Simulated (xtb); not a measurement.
**GFN2-xTB run of C3H12GeOSi (GeH3(OSiMe3))**

Aim: a geometry optimisation of C3H12GeOSi (GeH3(OSiMe3)). 

The results are computed with xtb 6.7.1.

4 further runs of the same task are left out: 4 set aside as unsound or not needed.

### Step 1. The structure to begin with

The species is C3H12GeOSi (18 atoms), meant as a singlet with charge 0. As SMILES, `[H][Ge]([H])([H])[O][Si](C)(C)C`. All atoms were displaced at random from a relaxed shape. The run starts from this shape.

Some bond lengths: Ge1–O5 1.819 Å, O5–Si6 1.667 Å, Si6–C7 2.010 Å, Si6–C8 1.896 Å, Si6–C9 1.740 Å, Ge1–H2 1.436 Å, Ge1–H3 1.440 Å, Ge1–H4 1.543 Å, C7–H10 0.958 Å, C7–H11 0.983 Å, C7–H12 1.159 Å, C8–H13 1.162 Å, C8–H14 0.970 Å, C8–H15 1.081 Å, C9–H16 1.222 Å, C9–H17 1.067 Å. Some angles: Ge1–O5–Si6 146.2°, O5–Si6–C7 105.8°, O5–Si6–C8 102.5°, O5–Si6–C9 113.7°, C7–Si6–C8 109.7°, C7–Si6–C9 113.5°, C8–Si6–C9 110.9°, H2–Ge1–O5 104.9°, H3–Ge1–O5 106.1°, H4–Ge1–O5 102.0°.

### Step 2. A geometry optimisation at GFN2-xTB

Contents of struc.xyz:

```xyz
18

Ge     2.326410     0.757270     1.499190
H      1.829030     0.682950     2.844420
H      3.629400     0.251680     1.154470
H      2.012690     2.206530     1.071170
O      1.137430    -0.197560     0.506740
Si    -0.285780    -0.164410    -0.359870
C     -1.643370     0.688820     0.851760
C     -0.681440    -2.007100    -0.567850
C     -0.146080     0.619880    -1.906760
H     -2.483020     0.478450     0.442290
H     -1.298250     1.587400     1.049510
H     -1.714720     0.005440     1.785640
H     -0.623820    -2.615940     0.420220
H     -1.506200    -2.246980    -1.019110
H      0.106570    -2.503010    -1.117020
H      0.099910     1.814220    -1.830490
H      0.655040     0.277980    -2.522920
H     -1.127970     0.597040    -2.546260
```

Started as:

```sh
$ xtb struc.xyz --opt tight --chrg 0 --uhf 0 --gfn 2 > run.log
```

Log:

```text
* xtb version 6.7.1
[...]
          :  # basis functions                  48          :
[...]
          :  # electrons                        38          :
[...]
          :  Hamiltonian                  GFN2-xTB          :
[...]
          :  net charge                          0          :
          :  unpaired electrons                  0          :
[...]
   *** convergence criteria satisfied after 13 iterations ***
[...]
   *** GEOMETRY OPTIMIZATION CONVERGED AFTER 18 ITERATIONS ***
[...]
   *** convergence criteria satisfied after 3 iterations ***
[...]
         ::                     SUMMARY                     ::
         :::::::::::::::::::::::::::::::::::::::::::::::::::::
         :: total energy             -20.313220229670 Eh    ::
         :: gradient norm              0.000276413056 Eh/a0 ::
         :: HOMO-LUMO gap              6.374457338748 eV    ::
         ::.................................................::
         :: SCC energy               -20.541139456324 Eh    ::
         :: -> isotropic ES            0.040670292166 Eh    ::
         :: -> anisotropic ES          0.004705273828 Eh    ::
         :: -> anisotropic XC          0.007638078737 Eh    ::
         :: -> dispersion             -0.011996922395 Eh    ::
         :: repulsion energy           0.227919226655 Eh    ::
         :: add. restraining           0.000000000000 Eh    ::
         :: total charge               0.000000000000 e     ::
         :::::::::::::::::::::::::::::::::::::::::::::::::::::
[...]
        19        2.0000           -0.3883212             -10.5668 (HOMO)
        20                         -0.1540642              -4.1923 (LUMO)
[...]
     #   Z          covCN         q      C6AA      α(0)
     1  32 Ge       3.687     0.207   167.636    23.250
     2   1 H        0.938    -0.014     3.316     2.847
     3   1 H        0.939    -0.004     3.120     2.762
     4   1 H        0.938    -0.019     3.408     2.886
     5   8 O        1.551    -0.420    21.317     6.229
     6  14 Si       3.482     0.560    99.797    19.372
     7   6 C        3.648    -0.206    24.965     7.178
     8   6 C        3.650    -0.205    24.926     7.172
     9   6 C        3.649    -0.206    24.960     7.177
    10   1 H        0.925     0.031     2.575     2.509
    11   1 H        0.925     0.034     2.529     2.487
    12   1 H        0.925     0.036     2.504     2.474
    13   1 H        0.925     0.039     2.463     2.454
    14   1 H        0.925     0.024     2.667     2.554
[...]
     #   Z sym  total        # sym  WBO       # sym  WBO       # sym  WBO
 ---------------------------------------------------------------------------
     1  32 Ge   3.662 --     5 O    1.116     3 H    0.835     4 H    0.832
                             2 H    0.832
     2   1 H    1.000 --     1 Ge   0.832
     3   1 H    1.000 --     1 Ge   0.835
     4   1 H    0.999 --     1 Ge   0.832
     5   8 O    2.360 --     1 Ge   1.116     6 Si   1.026
     6  14 Si   3.776 --     5 O    1.026     9 C    0.888     7 C    0.885
                             8 C    0.883
     7   6 C    3.980 --    10 H    0.994    12 H    0.985    11 H    0.984
                             6 Si   0.885
     8   6 C    3.982 --    14 H    0.997    15 H    0.987    13 H    0.987
                             6 Si   0.883
     9   6 C    3.982 --    18 H    0.994    17 H    0.986    16 H    0.986
[...]
molecular dipole:
                 x           y           z       tot (Debye)
 q only:       -0.082       0.240       0.106
   full:       -0.234       0.210       0.023       0.802
molecular quadrupole (traceless):
[...]
          | TOTAL ENERGY              -20.313220229670 Eh   |
          | GRADIENT NORM               0.000276413056 Eh/α |
          | HOMO-LUMO GAP               6.374457338748 eV   |
           -------------------------------------------------
[...]
```

Standard error:

```text
normal termination of xtb
```

It took 0.56 s on 1 thread of Intel Xeon at 2.50GHz (Skylake/Cascade Lake), shared host.

Step by step:

| step | energy from the first frame kept (eV) |
| --- | --- |
| 0 | 0.0000 |
| 1 | -1.7651 |
| 2 | -2.1210 |
| 3 | -2.1601 |
| 4 | -2.1727 |
| 5 | -2.1766 |
| 6 | -2.1777 |
| 7 | -2.1780 |
| 8 | -2.1781 |
| 9 | -2.1782 |
| 10 | -2.1783 |
| 11 | -2.1784 |
| 12 | -2.1787 |
| 13 | -2.1789 |
| 14 | -2.1791 |
| 15 | -2.1792 |
| 16 | -2.1792 |
| 17 | -2.1792 |

After the run. Some bond lengths: Ge1–O5 1.728 Å, O5–Si6 1.643 Å, Si6–C7 1.907 Å, Si6–C8 1.901 Å, Si6–C9 1.905 Å, Ge1–H2 1.500 Å, Ge1–H3 1.495 Å, Ge1–H4 1.502 Å, C7–H10 1.085 Å, C7–H11 1.088 Å, C7–H12 1.087 Å, C8–H13 1.086 Å, C8–H14 1.085 Å, C8–H15 1.085 Å, C9–H16 1.087 Å, C9–H17 1.086 Å. Some angles: Ge1–O5–Si6 142.4°, O5–Si6–C7 109.2°, O5–Si6–C8 105.4°, O5–Si6–C9 108.2°, C7–Si6–C8 111.7°, C7–Si6–C9 110.3°, C8–Si6–C9 111.8°, H2–Ge1–O5 107.9°, H3–Ge1–O5 103.5°, H4–Ge1–O5 108.8°.

### Step 3. Outcome

Level: GFN2-xTB.

| quantity | value |
| --- | --- |
| total energy at the end | -20.31322 Eh |
| dipole moment | 0.80 D |
| HOMO energy | -10.57 eV |
| LUMO energy | -4.19 eV |
| HOMO–LUMO gap | 6.37 eV |
| dispersion energy | -31.50 kJ/mol |
| mean polarisability (D4 model) | 101.3 bohr³ |

In words: At the final geometry: Some bond lengths: Ge1–O5 1.728 Å, O5–Si6 1.643 Å, Si6–C7 1.907 Å, Si6–C8 1.901 Å, Si6–C9 1.905 Å, Ge1–H2 1.500 Å, Ge1–H3 1.495 Å, Ge1–H4 1.502 Å, C7–H10 1.085 Å, C7–H11 1.088 Å, C7–H12 1.087 Å, C8–H13 1.086 Å, C8–H14 1.085 Å, C8–H15 1.085 Å, C9–H16 1.087 Å, C9–H17 1.086 Å. Some angles: Ge1–O5–Si6 142.4°, O5–Si6–C7 109.2°, O5–Si6–C8 105.4°, O5–Si6–C9 108.2°, C7–Si6–C8 111.7°, C7–Si6–C9 110.3°, C8–Si6–C9 111.8°, H2–Ge1–O5 107.9°, H3–Ge1–O5 103.5°, H4–Ge1–O5 108.8°. The optimisation took 18 steps and changed the energy by -2.179 eV.
